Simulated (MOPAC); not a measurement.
# A workflow on CH3BF2Si (SMILES F[Si]1(F)BC1)

Wanted: a structure relaxation (singlet CH3BF2Si, PM7-), then a geometry optimisation (singlet CH3BF2Si, PM7-), then a calculation of the kind “saddle” (singlet CH3BF2Si, PM7-), then a transition-state search (singlet CH3BF2Si, PM7-), then vibrational wavenumbers (singlet CH3BF2Si, PM7-), then the intrinsic reaction coordinate (singlet CH3BF2Si, PM7-) of CH3BF2Si. 

The calculation is run with MOPAC 23.2.5.

5 further runs of the same task are left out: 1 that didn't finish, 4 set aside as unsound or not needed.

## (1) Starting point

CH3BF2Si has 8 atoms, charge 0, and is taken as a singlet. SMILES: `F[Si]1(F)BC1`. The shape comes from a force field and isn't a relaxed structure. The run starts from this shape.

Bond lengths: F1–Si2 1.681 Å, Si2–F3 1.668 Å, Si2–B4 1.976 Å, Si2–C5 1.785 Å, B4–C5 1.575 Å, B4–H6 1.239 Å, C5–H7 1.095 Å, C5–H8 1.109 Å. Some angles: F1–Si2–F3 117.2°, F1–Si2–B4 107.8°, F1–Si2–C5 122.2°, F3–Si2–B4 106.2°, F3–Si2–C5 120.2°, B4–Si2–C5 49.2°, Si2–B4–C5 59.1°, Si2–C5–B4 71.7°, Si2–B4–H6 154.4°, C5–B4–H6 146.5°.

## (2) A geometry optimisation at PM7- (run 1)

The input, input.mop:

```
CYCLES=200 GNORM=0.2 PM7- THREADS=1 AUX(PRECISION=6)
CH3BF2Si charge 0

F 2.016700 1 1.195800 1 -0.096600 1
Si 1.013400 1 -0.110100 1 0.239000 1
F 1.297800 1 -0.944600 1 1.654700 1
B -0.838300 1 0.567800 1 0.361500 1
C -0.430700 1 -0.477300 1 -0.744600 1
H -1.754000 1 1.229200 1 0.869600 1
H -0.822100 1 -1.486100 1 -0.579600 1
H -0.390600 1 -0.031700 1 -1.759800 1
```

Started as:

```bash
$ mopac input.mop
```

input.out:

```text
MOPAC v23.2.5
PM7- CALCULATION RESULTS
[...]
 *  GNORM      - EXIT WHEN GRADIENT NORM DROPS BELOW 0.200
[...]
           Empirical Formula: C H3 F2 Si B  =     8 atoms
      MOLECULAR POINT GROUP   :   C1
[...]
 CYCLE:     1 TIME:   0.008 TIME LEFT:  2.00D  GRAD.:   186.925 HEAT: -139.5765
[...]
 CYCLE:    27 TIME:   0.008 TIME LEFT:  2.00D  GRAD.:     0.186 HEAT: -165.9624
[...]
     SCF FIELD WAS ACHIEVED
[...]
          FINAL HEAT OF FORMATION =       -165.96236 KCAL/MOL =    -694.38651 KJ/MOL
          COSMO AREA              =        114.20 SQUARE ANGSTROMS
          COSMO VOLUME            =        103.27 CUBIC ANGSTROMS
          GRADIENT NORM           =          0.18610          =       0.06579 PER ATOM
          IONIZATION POTENTIAL    =          9.895236 EV
          HOMO LUMO ENERGIES (EV) =         -9.895 -1.409
          NO. OF FILLED LEVELS    =         14
          MOLECULAR WEIGHT        =         91.9270         POINT GROUP:  Cs
[...]
                             CARTESIAN COORDINATES
   1    F        2.074533348     0.996071592    -0.104878011
   2   Si        0.953629816     0.062718424     0.437605619
   3    F        1.453378223    -0.963607311     1.495302767
   4    B       -0.995835704     0.576075290     0.305207295
   5    C       -0.449175423    -0.427830109    -0.705653683
   6    H       -1.875100002     1.207121572     0.730810996
   7    H       -0.773962721    -1.490140136    -0.690662671
   8    H       -0.348972601    -0.166061540    -1.780452220
           Empirical Formula: C H3 F2 Si B  =     8 atoms
      MOLECULAR POINT GROUP   :   Cs
[...]
 DIPOLE           X         Y         Z       TOTAL
 POINT-CHG.    -5.956     0.531    -1.664     6.207
 HYBRID         2.129    -0.673     0.010     2.233
 SUM           -3.827    -0.142    -1.654     4.171
[...]
 * JOB ENDED NORMALLY *
[...]
```

Wall time 0.16 s (1 thread of Intel Xeon Platinum 8488C (Sapphire Rapids), shared host).

The path in brief:

```csv
step,energy from the first frame kept (eV),largest force (eV/Å)
0,0.0000,5.7690
2,-0.6873,5.1670
4,-0.9968,0.8713
6,-1.0623,0.7560
8,-1.1067,0.3424
10,-1.1297,0.2423
12,-1.1380,0.1621
14,-1.1432,0.0686
16,-1.1438,0.0182
18,-1.1439,0.0154
20,-1.1440,0.0127
22,-1.1441,0.0164
24,-1.1442,0.0084
26,-1.1442,0.0055
```

After the run. Bond lengths: F1–Si2 1.556 Å, Si2–F3 1.556 Å, Si2–B4 2.020 Å, Si2–C5 1.875 Å, B4–C5 1.526 Å, B4–H6 1.163 Å, C5–H7 1.111 Å, C5–H8 1.111 Å. Some angles: F1–Si2–F3 113.7°, F1–Si2–B4 121.3°, F1–Si2–C5 118.9°, F3–Si2–B4 121.5°, F3–Si2–C5 118.8°, B4–Si2–C5 45.9°, Si2–B4–C5 62.0°, Si2–C5–B4 72.1°, Si2–B4–H6 147.5°, C5–B4–H6 150.5°.

## (3) Base: a structure relaxation at PM7- (run 2)

The input, mol.mop:

```
PM7- CYCLES=200 SINGLET GNORM=0.2 THREADS=1 AUX(PRECISION=6)
CH3BF2Si

F      2.016700 +1     1.195800 +1    -0.096600 +1
Si     1.013400 +1    -0.110100 +1     0.239000 +1
F      1.297800 +1    -0.944600 +1     1.654700 +1
B     -0.838300 +1     0.567800 +1     0.361500 +1
C     -0.430700 +1    -0.477300 +1    -0.744600 +1
H     -1.754000 +1     1.229200 +1     0.869600 +1
H     -0.822100 +1    -1.486100 +1    -0.579600 +1
H     -1.025649 +1     1.554418 +1     0.033221 +1
```

Started as:

```bash
$ mopac mol.mop
```

mol.out:

```text
MOPAC v23.2.5
PM7- CALCULATION RESULTS
[...]
 *  GNORM      - EXIT WHEN GRADIENT NORM DROPS BELOW 0.200
[...]
           Empirical Formula: C H3 F2 Si B  =     8 atoms
      MOLECULAR POINT GROUP   :   C1
[...]
 CYCLE:     1 TIME:   0.012 TIME LEFT:  2.00D  GRAD.:   273.254 HEAT: -79.83572
[...]
 CYCLE:    59 TIME:   0.004 TIME LEFT:  2.00D  GRAD.:     0.079 HEAT: -177.0396
[...]
     SCF FIELD WAS ACHIEVED
[...]
          FINAL HEAT OF FORMATION =       -177.03961 KCAL/MOL =    -740.73374 KJ/MOL
          COSMO AREA              =        115.55 SQUARE ANGSTROMS
          COSMO VOLUME            =        103.74 CUBIC ANGSTROMS
          GRADIENT NORM           =          0.07938          =       0.02807 PER ATOM
          IONIZATION POTENTIAL    =         10.035626 EV
          HOMO LUMO ENERGIES (EV) =        -10.036 -1.416
          NO. OF FILLED LEVELS    =         14
          MOLECULAR WEIGHT        =         91.9270         POINT GROUP:  Cs
[...]
                             CARTESIAN COORDINATES
   1    F        2.164906024     0.817868876    -0.208388080
   2   Si        0.984866177     0.027479961     0.429802954
   3    F        1.470395022    -0.850182612     1.620564243
   4    B       -0.916203735     0.600510722     0.206253736
   5    C       -0.466955992    -0.474655838    -0.573722777
   6    H       -2.097847122     1.155413323     0.796972325
   7    H       -0.642033225    -1.243475437    -1.307018296
   8    H       -1.723745958     1.773977267     0.378147107
           Empirical Formula: C H3 F2 Si B  =     8 atoms
      MOLECULAR POINT GROUP   :   Cs
[...]
 DIPOLE           X         Y         Z       TOTAL
 POINT-CHG.    -6.547     0.854    -1.744     6.829
 HYBRID         0.905     0.443     0.761     1.263
 SUM           -5.641     1.297    -0.983     5.871
[...]
 * JOB ENDED NORMALLY *
[...]
```

Run time: 0.34 s. Hardware: 1 thread of Intel Xeon Platinum 8488C (Sapphire Rapids), shared host.

Step by step:

```csv
step,energy from the first frame kept (eV),largest force (eV/Å)
0,0.0000,5.6496
3,-3.1807,7.1510
6,-3.7519,1.9362
9,-3.9980,0.7669
12,-4.1190,0.3572
15,-4.1653,0.2778
18,-4.1906,0.2058
21,-4.2115,0.1465
24,-4.2136,0.0327
27,-4.2144,0.0341
30,-4.2146,0.0139
33,-4.2146,0.0063
36,-4.2147,0.0083
39,-4.2147,0.0072
42,-4.2148,0.0077
45,-4.2149,0.0058
48,-4.2149,0.0288
51,-4.2149,0.1267
54,-4.2151,0.0090
57,-4.2151,0.0139
58,-4.2152,0.0018
```

After the run. Bond lengths: F1–Si2 1.557 Å, Si2–F3 1.557 Å, Si2–B4 1.998 Å, Si2–C5 1.835 Å, B4–C5 1.402 Å, C5–H7 1.077 Å, H6–H8 0.835 Å. Angles: F1–Si2–F3 111.3°, F1–Si2–B4 122.0°, F1–Si2–C5 121.0°, F3–Si2–B4 123.0°, F3–Si2–C5 120.7°, B4–Si2–C5 42.7°, Si2–B4–C5 62.5°, Si2–C5–B4 74.9°, Si2–C5–H7 134.1°, B4–C5–H7 150.9°.

## (4) A calculation of the kind “saddle” at PM7- (run 3)

The input, calc.mop:

```
PM7- XYZ BAR=0.03 SADDLE THREADS=1 AUX(PRECISION=6)
CH3BF2Si charge 0

F      2.074533     0.996072    -0.104878
Si     0.953630     0.062718     0.437606
F      1.453378    -0.963607     1.495303
B     -0.995836     0.576075     0.305207
C     -0.449175    -0.427830    -0.705654
H     -1.875100     1.207122     0.730811
H     -0.773963    -1.490140    -0.690663
H     -0.348973    -0.166062    -1.780452

F      2.164906     0.817869    -0.208388
Si     0.984866     0.027480     0.429803
F      1.470395    -0.850183     1.620564
B     -0.916204     0.600511     0.206254
C     -0.466956    -0.474656    -0.573723
H     -2.097847     1.155413     0.796972
H     -0.642033    -1.243475    -1.307018
H     -1.723746     1.773977     0.378147
```

Started as:

```bash
$ mopac calc.mop
```

calc.out:

```text
MOPAC v23.2.5
PM7- CALCULATION RESULTS
[...]
           Empirical Formula: C H3 F2 Si B  =     8 atoms
      MOLECULAR POINT GROUP   :   Cs
[...]
 GRADIENT NORM       0.068480
[...]
 GRADIENT NORM       3.621346
[...]
 GRADIENT NORM       5.765006
[...]
     SCF FIELD WAS ACHIEVED
[...]
          FINAL HEAT OF FORMATION =       -131.06922 KCAL/MOL =    -548.39362 KJ/MOL
          COSMO AREA              =        113.78 SQUARE ANGSTROMS
          COSMO VOLUME            =        102.78 CUBIC ANGSTROMS
          GRADIENT NORM           =          2.06707          =       0.73082 PER ATOM
          IONIZATION POTENTIAL    =         10.055099 EV
          HOMO LUMO ENERGIES (EV) =        -10.055 -1.946
          NO. OF FILLED LEVELS    =         14
          MOLECULAR WEIGHT        =         91.9270         POINT GROUP:  C1
[...]
              NET ATOMIC CHARGES AND DIPOLE CONTRIBUTIONS
  ATOM NO.   TYPE          CHARGE      No. of ELECS.   s-Pop       p-Pop       d-Pop
    1          F          -0.288188        7.2882     1.91555     5.37264
    2         Si           0.224211        3.7758     0.59610     2.86514     0.31455
    3          F          -0.273184        7.2732     1.91515     5.35804
    4          B          -0.105679        3.1057     0.61969     2.48598
    5          C          -0.049323        4.0493     1.15522     2.89410
    6          H           0.089520        0.9105     0.91048
    7          H           0.180649        0.8194     0.81935
    8          H           0.221994        0.7780     0.77801
 DIPOLE           X         Y         Z       TOTAL
 POINT-CHG.    -5.965     0.610    -2.750     6.597
 HYBRID         1.875    -0.011    -0.417     1.921
 SUM           -4.090     0.600    -3.167     5.208
[...]
 * JOB ENDED NORMALLY *
[...]
```

Run time: 2.5 s. Hardware: 1 thread of Intel Xeon Platinum 8488C (Sapphire Rapids), shared host.

## (5) Base: a transition-state search at PM7- (run 4)

The input, calc.mop:

```
SINGLET GNORM=0.1 TS CHARGE=0 CYCLES=150 PM7- AUX(PRECISION=6) T=10M THREADS=1
CH3BF2Si

F      2.034160 1     1.005597 1    -0.080158 1
Si     0.924405 1     0.097388 1     0.524229 1
F      1.458588 1    -0.941456 1     1.548163 1
B     -1.061197 1     0.599404 1     0.538061 1
C     -0.571697 1    -0.300065 1    -0.476943 1
H     -1.808857 1     0.993772 1     1.360828 1
H     -0.727793 1    -0.887724 1    -1.368727 1
H     -1.402792 1     1.161241 1    -0.591823 1
```

Started as:

```bash
$ mopac calc.mop
```

calc.out:

```text
MOPAC v23.2.5
PM7- CALCULATION RESULTS
[...]
 *  GNORM      - EXIT WHEN GRADIENT NORM DROPS BELOW 0.100
[...]
           Empirical Formula: C H3 F2 Si B  =     8 atoms
      MOLECULAR POINT GROUP   :   C1
[...]
 CYCLE:     1 TIME:   0.078 TIME LEFT: 10.00M  GRAD.:     4.763 HEAT: -131.0264
[...]
 CYCLE:     4 TIME:   0.004 TIME LEFT: 10.00M  GRAD.:     0.035 HEAT: -131.0279
[...]
     SCF FIELD WAS ACHIEVED
[...]
          FINAL HEAT OF FORMATION =       -131.02790 KCAL/MOL =    -548.22073 KJ/MOL
          COSMO AREA              =        113.90 SQUARE ANGSTROMS
          COSMO VOLUME            =        102.84 CUBIC ANGSTROMS
          GRADIENT NORM           =          0.03534          =       0.01250 PER ATOM
          IONIZATION POTENTIAL    =         10.069287 EV
          HOMO LUMO ENERGIES (EV) =        -10.069 -2.005
          NO. OF FILLED LEVELS    =         14
          MOLECULAR WEIGHT        =         91.9270         POINT GROUP:  C1
[...]
                             CARTESIAN COORDINATES
   1    F        2.043970194     0.986835402    -0.095123853
   2   Si        0.925303960     0.096257079     0.517507071
   3    F        1.444424212    -0.918601655     1.572866926
   4    B       -1.067427014     0.586050548     0.537446927
   5    C       -0.562224827    -0.293483036    -0.489406508
   6    H       -1.783471638     0.937713006     1.408520493
   7    H       -0.716527253    -0.833725192    -1.411254336
   8    H       -1.437582689     1.172512352    -0.558747403
           Empirical Formula: C H3 F2 Si B  =     8 atoms
      MOLECULAR POINT GROUP   :   C1
[...]
 DIPOLE           X         Y         Z       TOTAL
 POINT-CHG.    -5.904     0.576    -2.739     6.534
 HYBRID         1.865     0.021    -0.358     1.899
 SUM           -4.039     0.598    -3.096     5.124
[...]
 * JOB ENDED NORMALLY *
[...]
```

Run time: 0.14 s. Hardware: 1 thread of Intel Xeon Platinum 8488C (Sapphire Rapids), shared host.

The path in brief:

```csv
step,energy from the first frame kept (eV),largest force (eV/Å)
0,0.0000,0.1630
1,0.0003,0.0407
2,-0.0001,0.0095
3,-0.0001,0.0009
```

After the run. Bond lengths: F1–Si2 1.556 Å, Si2–F3 1.553 Å, Si2–B4 2.052 Å, Si2–C5 1.838 Å, B4–C5 1.443 Å, B4–H6 1.181 Å, C5–H7 1.080 Å, B4–H8 1.297 Å. Some angles: F1–Si2–F3 113.7°, F1–Si2–B4 124.4°, F1–Si2–C5 119.2°, F3–Si2–B4 118.3°, F3–Si2–C5 120.3°, B4–Si2–C5 43.1°, Si2–B4–C5 60.5°, Si2–C5–B4 76.4°, Si2–B4–H6 131.8°, Si2–B4–H8 112.1°.

## (6) Base: the harmonic vibrations at PM7- (run 5)

The input, ch3bf2si.mop:

```
PM7- FORCE AUX(PRECISION=6) T=10M THREADS=1
job CH3BF2Si

F      2.043970 +1     0.986835 +1    -0.095124 +1
Si     0.925304 +1     0.096257 +1     0.517507 +1
F      1.444424 +1    -0.918602 +1     1.572867 +1
B     -1.067427 +1     0.586051 +1     0.537447 +1
C     -0.562225 +1    -0.293483 +1    -0.489407 +1
H     -1.783472 +1     0.937713 +1     1.408520 +1
H     -0.716527 +1    -0.833725 +1    -1.411254 +1
H     -1.437583 +1     1.172512 +1    -0.558747 +1
```

Started as:

```bash
$ mopac ch3bf2si.mop
```

ch3bf2si.out:

```text
MOPAC v23.2.5
PM7- CALCULATION RESULTS
[...]
           Empirical Formula: C H3 F2 Si B  =     8 atoms
      MOLECULAR POINT GROUP   :   C1
[...]
 DIPOLE           X         Y         Z       TOTAL
 POINT-CHG.     2.837    -5.839    -0.738     6.534
 HYBRID        -1.494     1.054    -0.512     1.899
 SUM            1.343    -4.785    -1.250     5.124
          GRADIENT NORM =   0.07521
[...]
         ENERGY IS NOT MEANINGFULL. ZERO POINT ENERGY PRINTED
[...]
 FREQUENCY          -798.93         B 4 -- H 8        -176.5% (-82.3%)     14.0%
[...]
 FREQUENCY           168.51         Si2 -- B 4         +31.1% (242.4%)      0.0%
[...]
 FREQUENCY          1263.51         B 4 -- C 5         +39.5% (103.9%)     99.4%
[...]
 FREQUENCY          2256.43         B 4 -- H 8         +97.9% ( 99.3%)     97.9%
[...]
 FREQUENCY          2632.39         B 4 -- H 6         +94.2% ( 99.8%)    100.0%
[...]
 FREQUENCY          2697.44         C 5 -- H 7         +97.2% ( 99.9%)    100.0%
[...]
           FORCE CONSTANT IN CARTESIAN COORDINATES (Millidynes/A)
    ATOM   CHEMICAL       X               Y               Z
   NUMBER   SYMBOL  FORCE CONSTANT  FORCE CONSTANT  FORCE CONSTANT
      1       F        5.896698        0.291162        0.176382
      2      Si        7.608982        7.365106        1.602961
      3       F        1.165670        5.066331        0.160852
      4       B        2.693037        2.773827        7.596162
      5       C        1.624099        2.062495        8.656150
      6       H        1.302303        0.281950        2.623672
      7       H        0.354058        0.921921        3.577283
      8       H        0.379118        2.497826       -0.155507
[...]
 * JOB ENDED NORMALLY *
[...]
```

Run time: 0.24 s. Hardware: 1 thread of Intel Xeon Platinum 8488C (Sapphire Rapids), shared host.

## (7) Base: the intrinsic reaction coordinate at PM7- (path step 0.1 angstrom) (run 6)

The input, run.mop:

```
PM7- CYCLES=60 X-PRIORITY=0.1 IRC=1* AUX(PRECISION=6) T=10M THREADS=1
CH3BF2Si irc

F 2.043970 1 0.986835 1 -0.095124 1
Si 0.925304 1 0.096257 1 0.517507 1
F 1.444424 1 -0.918602 1 1.572867 1
B -1.067427 1 0.586051 1 0.537447 1
C -0.562225 1 -0.293483 1 -0.489407 1
H -1.783472 1 0.937713 1 1.408520 1
H -0.716527 1 -0.833725 1 -1.411254 1
H -1.437583 1 1.172512 1 -0.558747 1
```

Started as:

```bash
$ mopac run.mop
```

run.out:

```text
MOPAC v23.2.5
PM7- CALCULATION RESULTS
[...]
          CARTESIAN COORDINATES
    NO.       ATOM           X           Y           Z
     1         F          2.0440      0.9868     -0.0951
     2        Si          0.9253      0.0963      0.5175
     3         F          1.4444     -0.9186      1.5729
     4         B         -1.0674      0.5861      0.5374
     5         C         -0.5622     -0.2935     -0.4894
     6         H         -1.7835      0.9377      1.4085
     7         H         -0.7165     -0.8337     -1.4113
     8         H         -1.4376      1.1725     -0.5587
           Empirical Formula: C H3 F2 Si B  =     8 atoms
      MOLECULAR POINT GROUP   :   C1
[...]
 DIPOLE           X         Y         Z       TOTAL
 POINT-CHG.     2.837    -5.839    -0.738     6.534
 HYBRID        -1.494     1.055    -0.512     1.899
 SUM            1.343    -4.785    -1.249     5.124
          GRADIENT NORM =   0.06580
[...]
     POINT   POTENTIAL  +  ENERGY LOST   =   TOTAL      ERROR    REF%   MOVEMENT
       1    -131.02790      0.00000       -131.02790   0.00000     1   %  0.0000
[...]
     POINT   POTENTIAL  +  ENERGY LOST   =   TOTAL      ERROR    REF%   MOVEMENT
       1    -131.02790      0.00000       -131.02790   0.00000     1   %  0.0000
[...]
 * JOB ENDED NORMALLY *
[...]
```

It took 5.4 s on 1 thread of Intel Xeon Platinum 8488C (Sapphire Rapids), shared host.

The path in brief:

```csv
step,energy from the first frame kept (eV)
0,0.0000
3,0.0115
6,0.0529
9,0.2192
12,0.7205
15,1.2921
18,1.6374
21,1.8183
24,1.9425
27,1.9947
30,1.9319
33,1.7605
36,1.5396
39,1.3113
42,1.0914
45,0.8931
48,0.7310
51,0.6157
54,0.5503
57,0.5206
60,0.5027
63,0.4905
66,0.4830
68,0.4804
```

## (8) What came out

| quantity | value |
| --- | --- |
| run 1, PM7-: dipole moment | 4.17 D |
| run 1, PM7-: HOMO energy | -9.89 eV |
| run 1, PM7-: LUMO energy | -1.41 eV |
| run 1, PM7-: HOMO–LUMO gap | 8.49 eV |
| run 1, PM7-: heat of formation | -166.0 kcal/mol |
| base, run 2: dipole moment | 5.87 D |
| base, run 2: HOMO energy | -10.04 eV |
| base, run 2: LUMO energy | -1.42 eV |
| base, run 2: HOMO–LUMO gap | 8.62 eV |
| base, run 2: heat of formation | -177.0 kcal/mol |
| run 3, PM7-: dipole moment | 5.21 D |
| run 3, PM7-: HOMO energy | -10.05 eV |
| run 3, PM7-: LUMO energy | -1.95 eV |
| run 3, PM7-: HOMO–LUMO gap | 8.11 eV |
| run 3, PM7-: heat of formation | -131.1 kcal/mol |
| run 3, PM7-: largest force on an atom | 0.046 eV/Å |
| base, run 4: dipole moment | 5.12 D |
| base, run 4: HOMO energy | -10.07 eV |
| base, run 4: LUMO energy | -2.00 eV |
| base, run 4: HOMO–LUMO gap | 8.06 eV |
| base, run 4: heat of formation | -131.0 kcal/mol |
| base, run 5: heat of formation | -131.0 kcal/mol |
| base, run 5: lowest harmonic wavenumber | 799i cm⁻¹ (imaginary) |
| base, run 5: highest harmonic wavenumber | 2697 cm⁻¹ |
| base, run 6: heat of formation | -131.0 kcal/mol |

**Reading.** The optimisation (run 1, PM7-) took 26 steps and changed the energy by -1.144 eV. The optimisation (base, run 2) took 58 steps and changed the energy by -4.215 eV. Bonds broke or formed on the way. 1 mode is imaginary (lowest 799i cm⁻¹): a first-order saddle point.
